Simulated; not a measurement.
**TaHO (singlet): wave-function methods side by side at distance Ta1–O2 = 3.929 Å, def2-SVP**

An exercise on one series of results from a longer session: the logs are not shown, and one member is left open.

Method: def2-SVP, core rule «outside noble gas», up to 5 orbitals frozen; program: unnamed code, Gaussian basis.

The runs, in order: UHF; CCSD(T) on RHF; CCSD(T) on UHF; CISD; CCSDT(Q) on UHF; CASSCF and MRCISD+Q, 2 electrons in 2 orbitals; CASSCF and NEVPT2, 2 electrons in 2 orbitals; CASSCF and NEVPT2, 12 electrons in 11 orbitals.

32 further runs of the same task are left out: 10 for a known fault of the program, 3 for a mislabelled method, 14 that didn't finish, 5 set aside as unsound or not needed.

## What is computed

The geometry derives from a PBE0/def2-TZVP stationary point (not a proven minimum). One bond is set to the value named and the two fragments are kept rigid. No spin-orbit coupling is included. Elements past krypton take def2 core potentials.

3 atoms, charge 0, spin multiplicity 1.

Atoms are counted from 1 here; the program's logs count them from 0.

Bond lengths: O2–H3 0.954 Å.

Geometry (Å):

```tsv
atom	x (Å)	y (Å)	z (Å)
Ta1	0.0000	0.0000	-2.9372
O2	0.0000	0.0000	0.9918
H3	0.0000	0.0000	1.9454
```

Set-up of the first run:

File in.yaml:

```yaml
crystal:
  periodic: [false, false, false]
  atoms:
    - {symbol: Ta, position_ang: [0.000000, 0.000000, -2.937200]}
    - {symbol: O, position_ang: [0.000000, 0.000000, 0.991800]}
    - {symbol: H, position_ang: [0.000000, 0.000000, 1.945400]}
basis:
  gaussian: {orbitals: def2-SVP}
magnetization: {spin_polarized: true, initial_magnetization: 0}
hamiltonian: {xc: hf}
output: {orbitals: {seedname: orbitals}}
```

Command:

```console
$ dft run in.yaml --threads 1 --pin off --events-out ev --progress --plain --max-ram 2393MiB
```

Among the steps run: UHF; CCSD(T) on RHF; CCSD(T) on UHF; CISD; CCSDT(Q) on UHF; CASSCF and MRCISD+Q, 2 electrons in 2 orbitals; CASSCF and NEVPT2, 2 electrons in 2 orbitals; CASSCF and NEVPT2, 12 electrons in 11 orbitals.

One table of the session follows, with a row left open; its other results are not shown here.

| method | from UCCSDT(Q) (kJ/mol) |
| --- | --- |
| RHF | +1172.7 |
| UHF | +676.1 |
| RMP2 | +498.0 |
| UMP2 | +152.8 |
| CISD | +484.0 |
| RCCSD | +392.9 |
| UCCSD | +46.4 |
| RCCSD(T) | +294.3 |
| UCCSD(T) | +18.7 |
| UCCSDT | +3.3 |
| UCCSDT(Q) | 0 |
| CASSCF pair | +777.4 |
| NEVPT2 pair | +215.6 |
| MRCISD pair | +188.9 |
| MRCISD+Q pair | ? |
| CASSCF valence | +643.4 |
| NEVPT2 valence | +208.4 |

Estimate the missing values for MRCISD+Q pair.

**Answer.** from UCCSDT(Q) (kJ/mol): +128.9. In the column «from UCCSDT(Q) (kJ/mol)» it lies between UCCSD (+46.4) and UMP2 (+152.8).

Among the levels timed on like hardware and quicker than the yardstick, those that no quicker one beats, quickest first: UHF (4.5 s, +676.1 kJ/mol); CISD (4.8 s, +484.0 kJ/mol); NEVPT2 pair (15 s, +215.6 kJ/mol); MRCISD+Q pair (16 s, +128.9 kJ/mol); UCCSD(T) (91 s, +18.7 kJ/mol).

The program flags UCCSD(T), UCCSDT(Q) as in doubt (see the logs), so the zero of the table is itself unsure.

Limits of these values: The determinant is far from a pure spin state, so its energy mixes those of several spin states (harmless only where they are near-degenerate, as at dissociation). The program flags UCCSD(T), UCCSDT(Q) as in doubt, so the zero of the table is itself unsure. With 4.6 effectively unpaired electrons against 0 the state is strongly multireference. Warnings: restricted reference is unstable; spin contamination; coupled cluster took another determinant than the lowest; large T1 diagnostic. Restricted and unrestricted rows rest on different reference determinants; where their highest levels disagree by more than a few hundredths of an eV, they describe different states and don't form one ladder. Warnings in the runs' records: other amplitudes, large difference.

Time and hardware: 8 timed runs behind this (inputs of 3 atoms) took 4.5 s to 5.9 min of wall time each (median 25 s), on one thread of Intel Xeon 6975P-C. Among them: CCSD(T)/def2-SVP (2 runs), 35 to 91 s each; CCSDT(Q)/def2-SVP, 5.9 min. The times give a sense of scale, and aren't a controlled comparison. The hosts were shared with other jobs. The program was a development build.
